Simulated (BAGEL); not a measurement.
**B2F4 at HF/cc-pVDZ (density fitting with qzvpp-jkfit)**

Aim: the vertical singlet–triplet gap of B2F4 at HF/cc-pVDZ (density fitting with qzvpp-jkfit), from 2 runs. 

The calculation is run with BAGEL 1.2.2.

### Step 1. Starting point

B2F4 has 6 atoms, charge 0, and is taken as a singlet. The shape is that of a GFN2-xTB optimisation.

Bond lengths: B1–F2 1.316 Å, B1–F3 1.316 Å, B1–B4 1.718 Å, B4–F5 1.316 Å, B4–F6 1.316 Å. Angles: F2–B1–F3 112.5°, F2–B1–B4 123.7°, F3–B1–B4 123.7°, B1–B4–F5 123.7°, B1–B4–F6 123.8°, F5–B4–F6 112.5°.

### Step 2. A single-point energy at HF/cc-pVDZ (density fitting with qzvpp-jkfit)

Contents of calc.json:

```json
{ "bagel": [

{
  "title": "molecule",
  "basis": "cc-pvdz.json",
  "df_basis": "qzvpp-jkfit",
  "angstrom": "true",
  "geometry": [
    { "atom": "B", "xyz": [   -0.399670,   -0.717120,   -0.252320 ] },
    { "atom": "F", "xyz": [    0.169780,   -1.653840,   -0.981170 ] },
    { "atom": "F", "xyz": [   -1.650490,   -0.999850,    0.044010 ] },
    { "atom": "B", "xyz": [    0.400090,    0.716480,    0.253290 ] },
    { "atom": "F", "xyz": [    0.417730,    1.829460,   -0.449240 ] },
    { "atom": "F", "xyz": [    1.062560,    0.824870,    1.385430 ] }
  ]
},
{ "title": "hf" },
{ "title": "print", "file": "orbitals.molden", "orbitals": "true" }

]}
```

The basis set cc-pVDZ is read from a file made from the Basis Set Exchange's data (not shown).

Command:

```
$ BAGEL_NUM_THREADS=1 BAGEL calc.json > calc.out
```

Log:

```text
* using 1 threads per process

  ===============================================================
  ===============================================================

  *** Geometry ***

  { "atom" : "B", "xyz" : [     -0.755267,     -1.355160,     -0.476816 ] },
  { "atom" : "F", "xyz" : [      0.320838,     -3.125305,     -1.854143 ] },
  { "atom" : "F", "xyz" : [     -3.118974,     -1.889443,      0.083167 ] },
  { "atom" : "B", "xyz" : [      0.756061,      1.353951,      0.478649 ] },
  { "atom" : "F", "xyz" : [      0.789395,      3.457178,     -0.848941 ] },
  { "atom" : "F", "xyz" : [      2.007947,      1.558778,      2.618083 ] },

  Number of auxiliary basis functions:      458

  Since a DF basis is specified, we compute 2- and 3-index integrals:
    o Being stored without compression. Storage requirement is 0.026 GB

  Number of basis functions:       84
  Number of electrons      :       46

    * METHOD: MOLECULE                             0.17

  *** RHF ***

  === Nuclear Repulsion ===
   203.2186267658

      * DIIS with orbital gradients will be used.

  === RHF iteration (cc-pvdz.json) ===
      0       -447.04835953          0.01899185           0.05
      1       -447.25145805          0.01355843           0.05
      2       -447.37426527          0.00105356           0.05
      3       -447.37546174          0.00013448           0.05
      4       -447.37548110          0.00003085           0.05
      5       -447.37548229          0.00000599           0.05
      6       -447.37548234          0.00000156           0.05
      7       -447.37548234          0.00000029           0.05
      8       -447.37548234          0.00000013           0.05
      9       -447.37548234          0.00000002           0.05
     10       -447.37548234          0.00000001           0.05
    * SCF iteration converged.

    * Permanent dipole moment:
           (   -0.000454,     0.001007,    -0.001765) a.u.

    * METHOD: HF                                   0.66

    * METHOD: PRINT                                0.01

  ===============================================================
```

Run time: 1.1 s. Hardware: 1 thread of Arm Neoverse V2, shared host; peak memory 0.11 GiB.

### Step 3. The triplet at the same level

Contents of calc.json:

```json
{ "bagel" : [

{
  "title" : "molecule",
  "basis" : "cc-pvdz.json",
  "df_basis" : "qzvpp-jkfit",
  "angstrom" : "true",
  "geometry" : [
    { "atom" : "B", "xyz" : [   -0.399670,   -0.717120,   -0.252320 ] },
    { "atom" : "F", "xyz" : [    0.169780,   -1.653840,   -0.981170 ] },
    { "atom" : "F", "xyz" : [   -1.650490,   -0.999850,    0.044010 ] },
    { "atom" : "B", "xyz" : [    0.400090,    0.716480,    0.253290 ] },
    { "atom" : "F", "xyz" : [    0.417730,    1.829460,   -0.449240 ] },
    { "atom" : "F", "xyz" : [    1.062560,    0.824870,    1.385430 ] }
  ]
},
{ "title" : "uhf", "nopen" : 2 },
{ "title" : "print", "file" : "orbitals.molden", "orbitals" : "true" }

]}
```

The basis set cc-pVDZ is read from a file made from the Basis Set Exchange's data (not shown).

Command:

```
$ BAGEL_NUM_THREADS=1 BAGEL calc.json > calc.out
```

Log:

```text
* using 1 threads per process

  ===============================================================
  ===============================================================

  *** Geometry ***

  { "atom" : "B", "xyz" : [     -0.755267,     -1.355160,     -0.476816 ] },
  { "atom" : "F", "xyz" : [      0.320838,     -3.125305,     -1.854143 ] },
  { "atom" : "F", "xyz" : [     -3.118974,     -1.889443,      0.083167 ] },
  { "atom" : "B", "xyz" : [      0.756061,      1.353951,      0.478649 ] },
  { "atom" : "F", "xyz" : [      0.789395,      3.457178,     -0.848941 ] },
  { "atom" : "F", "xyz" : [      2.007947,      1.558778,      2.618083 ] },

  Number of auxiliary basis functions:      458

  Since a DF basis is specified, we compute 2- and 3-index integrals:
    o Being stored without compression. Storage requirement is 0.026 GB

  Number of basis functions:       84
  Number of electrons      :       46

    * METHOD: MOLECULE                             0.17

  *** Open-shell HF ***

  === Nuclear Repulsion ===
   203.2186267658

      * DIIS with orbital gradients will be used.

  === UHF iteration (cc-pvdz.json) ===
      0       -446.80287965          0.03457359           0.10
      1       -446.98327341          0.02712409           0.10
      2       -447.05867877          0.01656645           0.10
      3       -447.11110247          0.00158532           0.10
      4       -447.11268490          0.00047113           0.10
      5       -447.11287896          0.00018647           0.10
      6       -447.11293184          0.00005384           0.11
      7       -447.11294170          0.00001855           0.10
      8       -447.11294326          0.00000803           0.10
      9       -447.11294347          0.00000697           0.10
     10       -447.11294359          0.00000657           0.10
     11       -447.11294361          0.00000663           0.10
     12       -447.11294343          0.00000589           0.10
     13       -447.11294317          0.00000452           0.10
     14       -447.11294290          0.00000144           0.10
     15       -447.11294289          0.00000036           0.10
     16       -447.11294289          0.00000019           0.10
     17       -447.11294289          0.00000007           0.10
     18       -447.11294289          0.00000003           0.10
     19       -447.11294289          0.00000002           0.10
     20       -447.11294289          0.00000002           0.10
     21       -447.11294289          0.00000002           0.10
     22       -447.11294289          0.00000002           0.10
     23       -447.11294289          0.00000002           0.10
     24       -447.11294289          0.00000002           0.10
     25       -447.11294289          0.00000002           0.10
     26       -447.11294289          0.00000001           0.10
     27       -447.11294289          0.00000001           0.10
     28       -447.11294289          0.00000001           0.10
    * SCF iteration converged.

    * S^2 (UHF) is 2.0059

    * Permanent dipole moment:
           (    0.000520,     0.001493,    -0.001004) a.u.

    * METHOD: UHF                                  3.04

    * METHOD: PRINT                                0.01

  ===============================================================
```

Wall time 3.6 s (1 thread of Arm Neoverse V2, shared host); peak memory 0.11 GiB.

### Step 4. What came out

At HF/cc-pVDZ (density fitting with qzvpp-jkfit):

```
                                        quantity          value
                           singlet: total energy  -447.37548 Eh
                          singlet: dipole moment         0.01 D
                            singlet: HOMO energy      -14.51 eV
                            singlet: LUMO energy        2.92 eV
                          singlet: HOMO–LUMO gap       17.43 eV
                           triplet: total energy  -447.11294 Eh
                          triplet: dipole moment         0.00 D
                                   triplet: ⟨S²⟩          2.006
vertical energy of the triplet above the singlet       7.144 eV
```

At this shape the triplet lies 7.14 eV (165 kcal/mol) above the singlet.
